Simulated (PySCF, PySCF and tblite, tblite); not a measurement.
# C₇H₁₄O: conformers and averaged spectra, part 2 of 3

PySCF and tblite. Atoms count from 0. Earlier steps stand in the parts before.

### 8 Single-point energy, conformer 2: B3LYP/def2-SVPD in chloroform

The job: settings as JSON, then the geometry in Å.

```
{"job": {"xc": "B3LYP", "basis": "def2-SVPD", "solvent": "chloroform", "kind": "sp"}, "charge": 0, "multiplicity": 1}
C     -2.682042     0.207215    -0.361486
O     -1.447463    -0.382965    -0.612246
C     -0.639432    -0.599309     0.524928
C     -0.073860     0.707087     1.086807
C      0.841922     1.392255     0.078397
C      1.964466     0.461370    -0.370115
C      1.412201    -0.851261    -0.917011
C      0.486551    -1.527474     0.089395
H     -3.257424    -0.351608     0.403256
H     -3.254593     0.198127    -1.300237
H     -2.601040     1.257776    -0.022450
H     -1.247957    -1.099574     1.307463
H      0.487298     0.467753     2.007193
H     -0.890568     1.379633     1.395940
H      1.254902     2.319898     0.506738
H      0.243334     1.687355    -0.800199
H      2.623001     0.248438     0.492146
H      2.594774     0.957166    -1.126138
H      2.233603    -1.531995    -1.193447
H      0.839879    -0.651411    -1.838030
H      0.045776    -2.441873    -0.337837
H      1.056259    -1.827216     0.986085
```

Output:

```text
coarse grid: 17368 points
cycle   1  E = -349.9960644111  dE =  7.349e-01  |g| = 6.533e-01  |ddm| = 7.461e+00
cycle   2  E = -349.8779720847  dE =  1.181e-01  |g| = 1.009e+00  |ddm| = 2.380e+00
cycle   3  E = -350.0915068577  dE = -2.135e-01  |g| = 1.016e-01  |ddm| = 1.360e+00
cycle   4  E = -350.0931757395  dE = -1.669e-03  |g| = 4.512e-02  |ddm| = 2.109e-01
cycle   5  E = -350.0936204546  dE = -4.447e-04  |g| = 9.765e-03  |ddm| = 7.894e-02
cycle   6  E = -350.0936405567  dE = -2.010e-05  |g| = 2.702e-03  |ddm| = 3.044e-02
cycle   7  E = -350.0936422168  dE = -1.660e-06  |g| = 3.520e-04  |ddm| = 4.626e-03
final grid: 164872 points
cycle   8  E = -350.1692063409  dE = -7.600e-05  |g| = 6.493e-03  |ddm| = 2.120e-01
cycle   9  E = -350.1691983132  dE =  8.028e-06  |g| = 8.872e-03  |ddm| = 2.375e-02
cycle  10  E = -350.1692165961  dE = -1.828e-05  |g| = 8.005e-04  |ddm| = 1.219e-02
cycle  11  E = -350.1692167106  dE = -1.145e-07  |g| = 2.967e-04  |ddm| = 1.807e-03
cycle  12  E = -350.1692167277  dE = -1.713e-08  |g| = 7.706e-05  |ddm| = 5.881e-04
cycle  13  E = -350.1692167289  dE = -1.135e-09  |g| = 2.631e-05  |ddm| = 2.004e-04
cycle  14  E = -350.1692167290  dE = -1.622e-10  |g| = 2.036e-06  |ddm| = 4.111e-05
converged SCF energy = -350.1692167290
```

It took 29 s on 1 thread of Arm Neoverse V1, shared host; peak memory 1.1 GiB.

This run: HOMO -7.00 eV, LUMO 0.49 eV; dipole 1.41 D.

### 9 Couplings, conformer 1: B3LYP/pcSseg-1+pcJ-1

The job: settings as JSON, then the geometry in Å.

```
{"job": {"xc": "B3LYP", "basis": {"default": "pcSseg-1", "H": "pcJ-1"}, "nuclei": ["H", "F", "P", "Si", "B"], "kind": "j"}, "charge": 0, "multiplicity": 1}
C      3.016598     0.118584    -0.350666
O      1.870908    -0.563335    -0.752599
C      0.714197    -0.292746    -0.001455
C     -0.289763    -1.393626    -0.303188
C     -1.603758    -1.182385     0.438855
C     -2.195909     0.191972     0.144769
C     -1.191534     1.299184     0.445154
C      0.119852     1.081769    -0.302972
H      3.240388    -0.046804     0.722537
H      2.954393     1.210920    -0.518161
H      3.859009    -0.266691    -0.942640
H      0.965202    -0.332815     1.082754
H      0.162172    -2.366375    -0.053727
H     -0.464666    -1.397426    -1.393364
H     -1.428726    -1.275708     1.526181
H     -2.319425    -1.977160     0.173866
H     -3.121488     0.344521     0.723386
H     -2.482218     0.242830    -0.921471
H     -0.991292     1.321403     1.532061
H     -1.613335     2.285056     0.191440
H     -0.049472     1.140738    -1.392806
H      0.838453     1.877481    -0.048803
```

Output:

```text
coarse grid: 17368 points
cycle   1  E = -350.1985468949  dE =  7.876e-01  |g| = 6.956e-01  |ddm| = 3.509e+00
cycle   2  E = -350.0894318156  dE =  1.091e-01  |g| = 1.024e+00  |ddm| = 1.726e+00
cycle   3  E = -350.3019062313  dE = -2.125e-01  |g| = 1.052e-01  |ddm| = 1.174e+00
cycle   4  E = -350.3034747536  dE = -1.569e-03  |g| = 5.076e-02  |ddm| = 1.079e-01
cycle   5  E = -350.3040268102  dE = -5.521e-04  |g| = 1.013e-02  |ddm| = 5.047e-02
cycle   6  E = -350.3040474296  dE = -2.062e-05  |g| = 2.950e-03  |ddm| = 1.220e-02
cycle   7  E = -350.3040493595  dE = -1.930e-06  |g| = 4.801e-04  |ddm| = 2.494e-03
final grid: 164872 points
cycle   8  E = -350.3823255582  dE = -6.902e-05  |g| = 8.007e-03  |ddm| = 3.633e-02
cycle   9  E = -350.3823117552  dE =  1.380e-05  |g| = 1.128e-02  |ddm| = 1.464e-02
cycle  10  E = -350.3823404403  dE = -2.869e-05  |g| = 1.113e-03  |ddm| = 9.218e-03
cycle  11  E = -350.3823406675  dE = -2.272e-07  |g| = 3.430e-04  |ddm| = 1.397e-03
cycle  12  E = -350.3823406893  dE = -2.181e-08  |g| = 8.104e-05  |ddm| = 3.595e-04
cycle  13  E = -350.3823406905  dE = -1.174e-09  |g| = 2.867e-05  |ddm| = 8.530e-05
cycle  14  E = -350.3823406907  dE = -1.882e-10  |g| = 2.033e-06  |ddm| = 2.131e-05
converged SCF energy = -350.3823406907

Indirect spin-spin couplings (Hz)
  i      j    bonds     total        FC       PSO       DSO        SD
  8 H    9 H    2     -8.900    -8.732     1.965    -2.133         -
  8 H   10 H    2    -12.994   -12.753     2.123    -2.364         -
  8 H   11 H    4      0.351     0.022    -1.807     2.136         -
  8 H   20 H    5     -0.244    -0.034     1.059    -1.269         -
  9 H   10 H    2    -12.491   -12.275     2.101    -2.317         -
  9 H   11 H    4      0.367     0.479     0.217    -0.330         -
  9 H   12 H    5     -0.178     0.041     1.120    -1.339         -
  9 H   13 H    5     -0.181    -0.006     0.761    -0.936         -
  9 H   15 H    6     -0.186    -0.033     0.859    -1.013         -
 10 H   11 H    4     -0.639    -0.349     1.327    -1.618         -
 10 H   13 H    5     -0.173    -0.024     0.708    -0.858         -
 10 H   16 H    7     -0.173    -0.025     0.812    -0.960         -
 10 H   18 H    6     -0.151     0.000     0.772    -0.923         -
 10 H   21 H    5     -0.295    -0.131     0.757    -0.921         -
 11 H   12 H    3      4.745     4.720    -0.188     0.213         -
 11 H   13 H    3     11.693    12.077     2.090    -2.474         -
 11 H   15 H    4     -0.615    -0.430     1.120    -1.306         -
 11 H   17 H    5     -0.205     0.020     1.114    -1.338         -
 11 H   19 H    4     -0.739    -0.559     1.115    -1.295         -
 11 H   20 H    3     11.141    11.511     2.068    -2.438         -
 11 H   21 H    3      4.497     4.475    -0.203     0.225         -
 12 H   13 H    2    -14.468   -14.536     1.633    -1.565         -
 12 H   14 H    3      3.996     4.026     0.026    -0.057         -
 12 H   15 H    3      3.577     3.654     0.188    -0.264         -
 12 H   16 H    4      1.321     1.526     1.427    -1.632         -
 12 H   17 H    4     -0.586    -0.378     1.202    -1.410         -
 12 H   20 H    4     -0.544    -0.330     1.238    -1.452         -
 12 H   21 H    4      2.065     2.318     1.510    -1.763         -
 13 H   14 H    3     14.930    15.294     2.166    -2.530         -
 13 H   15 H    3      4.426     4.471     0.058    -0.102         -
 13 H   16 H    4     -0.514    -0.302     1.206    -1.417         -
 13 H   18 H    5     -0.266    -0.023     1.185    -1.428         -
 13 H   21 H    4     -0.566    -0.345     1.212    -1.433         -
 14 H   15 H    2    -15.085   -15.083     1.826    -1.827         -
 14 H   16 H    3      4.204     4.255     0.075    -0.127         -
 14 H   17 H    3     14.246    14.632     2.214    -2.600         -
 14 H   19 H    4     -0.531    -0.307     1.225    -1.449         -
 14 H   20 H    5     -0.262    -0.021     1.182    -1.423         -
 15 H   16 H    3      3.104     3.205     0.255    -0.356         -
 15 H   17 H    3      4.206     4.261     0.082    -0.137         -
 15 H   18 H    4     -0.537    -0.311     1.228    -1.454         -
 15 H   19 H    4      1.936     2.149     1.458    -1.670         -
 15 H   21 H    5      0.176     0.426     1.423    -1.673         -
 16 H   17 H    2    -14.759   -14.751     1.860    -1.869         -
 16 H   18 H    3      4.143     4.195     0.080    -0.132         -
 16 H   19 H    3      3.091     3.190     0.244    -0.343         -
 16 H   20 H    4     -0.494    -0.283     1.195    -1.407         -
 16 H   21 H    4      1.173     1.372     1.400    -1.599         -
 17 H   18 H    3     14.250    14.637     2.211    -2.598         -
 17 H   19 H    3      4.148     4.206     0.086    -0.144         -
 17 H   21 H    4     -0.568    -0.364     1.163    -1.367         -
 18 H   19 H    2    -15.192   -15.194     1.814    -1.812         -
 18 H   20 H    3     14.828    15.189     2.152    -2.513         -
 18 H   21 H    3      3.894     3.911    -0.032     0.015         -
 19 H   20 H    3      4.215     4.265     0.059    -0.109         -
 19 H   21 H    3      3.822     3.877     0.085    -0.140         -
 20 H   21 H    2    -13.749   -13.835     1.594    -1.508         -
```

Run time: 80 s. Hardware: 1 thread of Arm Neoverse V1, shared host; peak memory 1.4 GiB.

In short: HOMO -6.91 eV, LUMO 1.08 eV; dipole 1.20 D.

### 10 Couplings, conformer 2: B3LYP/pcSseg-1+pcJ-1

The job: settings as JSON, then the geometry in Å.

```
{"job": {"xc": "B3LYP", "basis": {"default": "pcSseg-1", "H": "pcJ-1"}, "nuclei": ["H", "F", "P", "Si", "B"], "kind": "j"}, "charge": 0, "multiplicity": 1}
C     -2.682042     0.207215    -0.361486
O     -1.447463    -0.382965    -0.612246
C     -0.639432    -0.599309     0.524928
C     -0.073860     0.707087     1.086807
C      0.841922     1.392255     0.078397
C      1.964466     0.461370    -0.370115
C      1.412201    -0.851261    -0.917011
C      0.486551    -1.527474     0.089395
H     -3.257424    -0.351608     0.403256
H     -3.254593     0.198127    -1.300237
H     -2.601040     1.257776    -0.022450
H     -1.247957    -1.099574     1.307463
H      0.487298     0.467753     2.007193
H     -0.890568     1.379633     1.395940
H      1.254902     2.319898     0.506738
H      0.243334     1.687355    -0.800199
H      2.623001     0.248438     0.492146
H      2.594774     0.957166    -1.126138
H      2.233603    -1.531995    -1.193447
H      0.839879    -0.651411    -1.838030
H      0.045776    -2.441873    -0.337837
H      1.056259    -1.827216     0.986085
```

Output:

```text
coarse grid: 17368 points
cycle   1  E = -350.1942401665  dE =  7.887e-01  |g| = 7.109e-01  |ddm| = 3.502e+00
cycle   2  E = -350.0519174627  dE =  1.423e-01  |g| = 1.105e+00  |ddm| = 1.791e+00
cycle   3  E = -350.3020117529  dE = -2.501e-01  |g| = 1.097e-01  |ddm| = 1.267e+00
cycle   4  E = -350.3038171317  dE = -1.805e-03  |g| = 5.050e-02  |ddm| = 1.150e-01
cycle   5  E = -350.3043549520  dE = -5.378e-04  |g| = 1.124e-02  |ddm| = 4.901e-02
cycle   6  E = -350.3043796966  dE = -2.474e-05  |g| = 3.102e-03  |ddm| = 1.275e-02
cycle   7  E = -350.3043817933  dE = -2.097e-06  |g| = 4.450e-04  |ddm| = 2.587e-03
final grid: 164872 points
cycle   8  E = -350.3821836222  dE = -6.565e-05  |g| = 7.655e-03  |ddm| = 3.254e-02
cycle   9  E = -350.3821718323  dE =  1.179e-05  |g| = 1.065e-02  |ddm| = 1.365e-02
cycle  10  E = -350.3821970223  dE = -2.519e-05  |g| = 9.361e-04  |ddm| = 8.340e-03
cycle  11  E = -350.3821971713  dE = -1.490e-07  |g| = 3.496e-04  |ddm| = 1.144e-03
cycle  12  E = -350.3821971946  dE = -2.331e-08  |g| = 8.862e-05  |ddm| = 3.855e-04
cycle  13  E = -350.3821971960  dE = -1.388e-09  |g| = 2.972e-05  |ddm| = 9.575e-05
cycle  14  E = -350.3821971962  dE = -1.999e-10  |g| = 2.498e-06  |ddm| = 2.257e-05
converged SCF energy = -350.3821971962

Indirect spin-spin couplings (Hz)
  i      j    bonds     total        FC       PSO       DSO        SD
  8 H    9 H    2    -12.948   -12.711     2.095    -2.332         -
  8 H   10 H    2     -8.984    -8.820     1.920    -2.084         -
  8 H   11 H    4      0.418     0.104    -1.730     2.044         -
  8 H   12 H    5     -0.182    -0.055     0.632    -0.759         -
  8 H   14 H    6     -0.174    -0.014     0.864    -1.023         -
  8 H   15 H    6     -0.156    -0.007     0.703    -0.851         -
  8 H   16 H    7     -0.162    -0.011     0.821    -0.973         -
  8 H   17 H    7     -0.171    -0.003     0.914    -1.082         -
  8 H   21 H    5     -0.293    -0.153     0.709    -0.850         -
  9 H   10 H    2    -12.438   -12.234     2.043    -2.246         -
  9 H   11 H    4     -0.691    -0.398     1.340    -1.634         -
  9 H   12 H    5     -0.336    -0.087     1.325    -1.574         -
  9 H   13 H    5     -0.311    -0.146     0.774    -0.939         -
  9 H   14 H    6     -0.179    -0.021     0.788    -0.946         -
  9 H   16 H    7     -0.166     0.008     0.916    -1.090         -
 10 H   11 H    4      0.379     0.515     0.355    -0.491         -
 10 H   12 H    5     -0.312    -0.205     0.677    -0.784         -
 10 H   15 H    6      0.218     0.015    -1.331     1.535         -
 10 H   18 H    6     -0.168     0.012     0.958    -1.139         -
 10 H   20 H    5     -0.200     0.024     1.142    -1.366         -
 10 H   21 H    5     -0.325    -0.128     1.034    -1.231         -
 11 H   12 H    3      2.304     2.245    -0.273     0.333         -
 11 H   13 H    3      3.830     3.840    -0.089     0.079         -
 11 H   14 H    4      0.599     0.802     1.407    -1.610         -
 11 H   15 H    4     -0.862    -0.598     1.316    -1.579         -
 11 H   17 H    5      0.517     0.777     1.434    -1.694         -
 11 H   18 H    4      0.199     0.406     1.402    -1.608         -
 11 H   19 H    4     -0.891    -0.625     1.330    -1.596         -
 11 H   20 H    3      3.914     3.925    -0.058     0.048         -
 11 H   21 H    3      3.045     3.005    -0.280     0.320         -
 12 H   13 H    2    -15.596   -15.683     1.632    -1.545         -
 12 H   14 H    3      4.278     4.332     0.094    -0.148         -
 12 H   15 H    3     15.051    15.413     2.137    -2.499         -
 12 H   17 H    4     -0.541    -0.323     1.213    -1.431         -
 12 H   19 H    5     -0.267    -0.010     1.189    -1.446         -
 12 H   20 H    4      0.167     0.376     1.197    -1.406         -
 12 H   21 H    4      0.730     0.511    -1.404     1.623         -
 13 H   14 H    3      3.309     3.361     0.067    -0.119         -
 13 H   15 H    3      3.994     4.011    -0.102     0.085         -
 13 H   16 H    4     -0.572    -0.371     1.152    -1.353         -
 13 H   17 H    4      1.471     1.677     1.408    -1.614         -
 13 H   18 H    5      0.519     0.775     1.446    -1.702         -
 13 H   20 H    4      2.225     2.480     1.514    -1.768         -
 14 H   15 H    2    -14.559   -14.583     1.754    -1.731         -
 14 H   16 H    3      4.117     4.168     0.067    -0.118         -
 14 H   17 H    3      3.282     3.375     0.209    -0.303         -
 14 H   18 H    4      1.352     1.564     1.442    -1.654         -
 14 H   19 H    4     -0.606    -0.394     1.192    -1.405         -
 14 H   20 H    5      0.479     0.735     1.469    -1.725         -
 15 H   16 H    3     14.422    14.792     2.153    -2.522         -
 15 H   17 H    3      4.162     4.194     0.008    -0.040         -
 15 H   18 H    4     -0.602    -0.390     1.191    -1.403         -
 15 H   21 H    5     -0.257    -0.003     1.189    -1.443         -
 16 H   17 H    2    -14.561   -14.561     1.832    -1.831         -
 16 H   18 H    3      4.161     4.211     0.070    -0.120         -
 16 H   19 H    3     14.648    15.018     2.167    -2.536         -
 16 H   20 H    4     -0.588    -0.380     1.209    -1.417         -
 17 H   18 H    3      3.229     3.324     0.225    -0.320         -
 17 H   19 H    3      4.261     4.295     0.025    -0.058         -
 17 H   20 H    4      1.476     1.682     1.432    -1.638         -
 17 H   21 H    4     -0.576    -0.358     1.222    -1.440         -
 18 H   19 H    2    -14.638   -14.655     1.790    -1.773         -
 18 H   20 H    3      3.091     3.156     0.168    -0.233         -
 18 H   21 H    3      4.633     4.679     0.080    -0.126         -
 19 H   20 H    3      4.281     4.284    -0.119     0.116         -
 19 H   21 H    3     14.796    15.161     2.155    -2.521         -
 20 H   21 H    2    -14.506   -14.537     1.767    -1.736         -
```

It took 80 s on 1 thread of Arm Neoverse V1, shared host; peak memory 1.4 GiB.

Key values: HOMO -6.96 eV, LUMO 1.01 eV; dipole 1.08 D.

### 11 Averages: properties at wB97X-D/pcSseg-1 in chloroform

The job: settings as JSON, then the geometry in Å.

```
{"job": {"study": "conf", "smiles": "COC1CCCCC1", "search": {"seed": 9217, "n_embed": 90, "ff_keep": 18, "window": 3.0, "nmax": 7, "temps": [150, 200, 250, 298.15, 400], "t_ref": 298.15, "order": 0.001, "geom": true}, "level": {"nmr": {"xc": "wB97X-D", "basis": "pcSseg-1", "solvent": "chloroform"}, "sp": {"xc": "B3LYP", "basis": "def2-SVPD", "solvent": "chloroform"}, "j": {"xc": "B3LYP", "basis": {"default": "pcSseg-1", "H": "pcJ-1"}, "nuclei": ["H", "F", "P", "Si", "B"], "top": 4}}, "kind": "conf"}, "charge": 0, "multiplicity": 1}
C      3.016598     0.118584    -0.350666
O      1.870908    -0.563335    -0.752599
C      0.714197    -0.292746    -0.001455
C     -0.289763    -1.393626    -0.303188
C     -1.603758    -1.182385     0.438855
C     -2.195909     0.191972     0.144769
C     -1.191534     1.299184     0.445154
C      0.119852     1.081769    -0.302972
H      3.240388    -0.046804     0.722537
H      2.954393     1.210920    -0.518161
H      3.859009    -0.266691    -0.942640
H      0.965202    -0.332815     1.082754
H      0.162172    -2.366375    -0.053727
H     -0.464666    -1.397426    -1.393364
H     -1.428726    -1.275708     1.526181
H     -2.319425    -1.977160     0.173866
H     -3.121488     0.344521     0.723386
H     -2.482218     0.242830    -0.921471
H     -0.991292     1.321403     1.532061
H     -1.613335     2.285056     0.191440
H     -0.049472     1.140738    -1.392806
H      0.838453     1.877481    -0.048803
```

Output:

```text
conformer  sym    E(xTB)   E(DFT)   G(298.15 K)  weight  dipole/D
    1     C1      0.000    0.000    0.000   0.7532    1.606
    2     C1      0.604    0.571    0.661   0.2468    1.415

mean shielding (ppm) by class
class atoms           150 K      200 K      250 K   298.15 K      400 K
  0 C  0            128.598    128.616    128.629    128.638    128.652
  1 O  1            300.193    300.988    301.592    302.029    302.653
  2 C  2            105.676    105.934     106.13    106.272    106.474
  3 C  3,7           151.76    151.918    152.038    152.124    152.248
  4 C  4,6          159.127    159.373     159.56    159.695    159.888
  5 C  5            157.416    157.391    157.373    157.359     157.34
  6 H  8,9,10        28.016     28.019     28.021     28.023     28.025
  7 H  11            28.654     28.629     28.609     28.595     28.575
  8 H  12,21          29.57     29.619     29.657     29.685     29.724
  9 H  13,20         30.423     30.365     30.322     30.291     30.246
 10 H  14,18         30.272     30.265      30.26     30.257     30.251
 11 H  15,19         29.804     29.809     29.812     29.814     29.818
 12 H  16            29.986     30.007     30.023     30.034     30.051
 13 H  17            30.319     30.291      30.27     30.255     30.233
```

The search (ETKDG and KDG, MMFF94s, GFN2-xTB) embedded 90 structures, kept 7 distinct ones after the force field and 5 after xTB; 2 were carried on (window 3.0 kcal/mol at the search's own energies). Energies: B3LYP/def2-SVPD in chloroform with D3(BJ).

The conformers at 298 K:

```tsv
no.	group	mirror pair	ΔE xTB	ΔE DFT	ΔG	weight (%)	μ (D)	C0–O1–C2–C3 (°)	A, B, C (GHz)
1	C1	yes	0.00	0.00	0.00	75.3	1.61	-164	4.00, 1.37, 1.10
2	C1	yes	0.60	0.57	0.66	24.7	1.42	-72	3.24, 1.64, 1.38
```

Energies in kcal/mol. ΔG holds xTB vibrations and rotation, symmetry numbers and mirror pairs.

Weights (%) by temperature:

```tsv
no.	150 K	200 K	250 K	298 K	400 K
1	88.9	83.0	78.5	75.3	70.7
2	11.1	17.0	21.5	24.7	29.3
```

Other ways of weighting, at the same temperature:

```tsv
scheme	1	2	mean μ (D)
DFT free energy	75	25	1.56
DFT energy, symmetry counted	72	28	1.55
DFT energy alone	72	28	1.55
xTB energy, symmetry counted	73	27	1.55
xTB free energy	76	24	1.56
lowest conformer only	100	0	1.61
equal weights	50	50	1.51
conformers found from three starts alone	100	0	1.61
```

Shifts against references run at the same level (¹³C TMS 185.3, ¹H TMS 31.36, ¹⁷O H2O 339.6 ppm of shielding), by class of atoms, at 298 K:

```tsv
atoms	environment	no. 1	no. 2	average
C2	sp3 CH bonded to O	80.1	75.7	79.0
C0	methyl carbon bonded to O	56.7	56.4	56.6
C3, C7	sp3 CH2 in a ring	33.8	31.1	33.2
C5	sp3 CH2 in a ring	27.8	28.2	27.9
C4, C6	sp3 CH2 in a ring	26.6	22.4	25.6
H8, H9, H10	hydrogen on a methyl carbon bonded to O	3.35	3.30	3.34
H11	hydrogen on an sp3 CH bonded to O	2.66	3.10	2.77
H12, H21	hydrogen on an sp3 CH2 in a ring	1.89	1.04	1.68
H15, H19	hydrogen on an sp3 CH2 in a ring	1.57	1.49	1.55
H16	hydrogen on an sp3 CH2 in a ring	1.41	1.06	1.33
H17	hydrogen on an sp3 CH2 in a ring	0.99	1.46	1.11
H14, H18	hydrogen on an sp3 CH2 in a ring	1.08	1.19	1.10
H13, H20	hydrogen on an sp3 CH2 in a ring	0.83	1.80	1.07
O1	ether oxygen	40.9	27.4	37.6
```

Couplings (Hz, B3LYP/pcSseg-1+pcJ-1; one pair named for each class), from conformers that hold 100 % of the weight:

```tsv
pair	bonds	no. 1	no. 2	average
H14–H15	2	-15.1	-14.6	-15.0
H16–H17	2	-14.8	-14.6	-14.7
H12–H13	2	-14.1	-15.1	-14.3
H8–H9	2	-11.5	-11.5	-11.5
H13–H14	3	14.9	3.2	12.0
H14–H17	3	14.2	3.3	11.5
H11–H13	3	11.4	3.9	9.6
H12–H15	3	3.7	14.9	6.5
H15–H16	3	3.1	14.5	5.9
H13–H15	3	4.3	4.1	4.3
H15–H17	3	4.2	4.2	4.2
H14–H16	3	4.2	4.1	4.2
H12–H21	4	2.1	0.7	1.7
H15–H19	4	1.9	0.0	1.5
H12–H16	4	1.2	0.0	0.9
H11–H15	4	-0.7	-0.9	-0.7
H12–H17	4	-0.6	-0.6	-0.6
H13–H20	4	0.0	2.2	0.6
H14–H19	4	-0.5	-0.6	-0.6
H13–H16	4	-0.5	-0.6	-0.5
```

Effective distances for nuclear Overhauser effects, ⟨r⁻⁶⟩^(−1/6) over all pairs of two classes (Å): H16···H17 1.77; H12···H13 1.98; H14···H15 1.98; H11···H12 2.47; H14···H16 2.48; H15···H17 2.48; H15···H16 2.60; H8···H11 2.67.

[end of part 2 of 3]
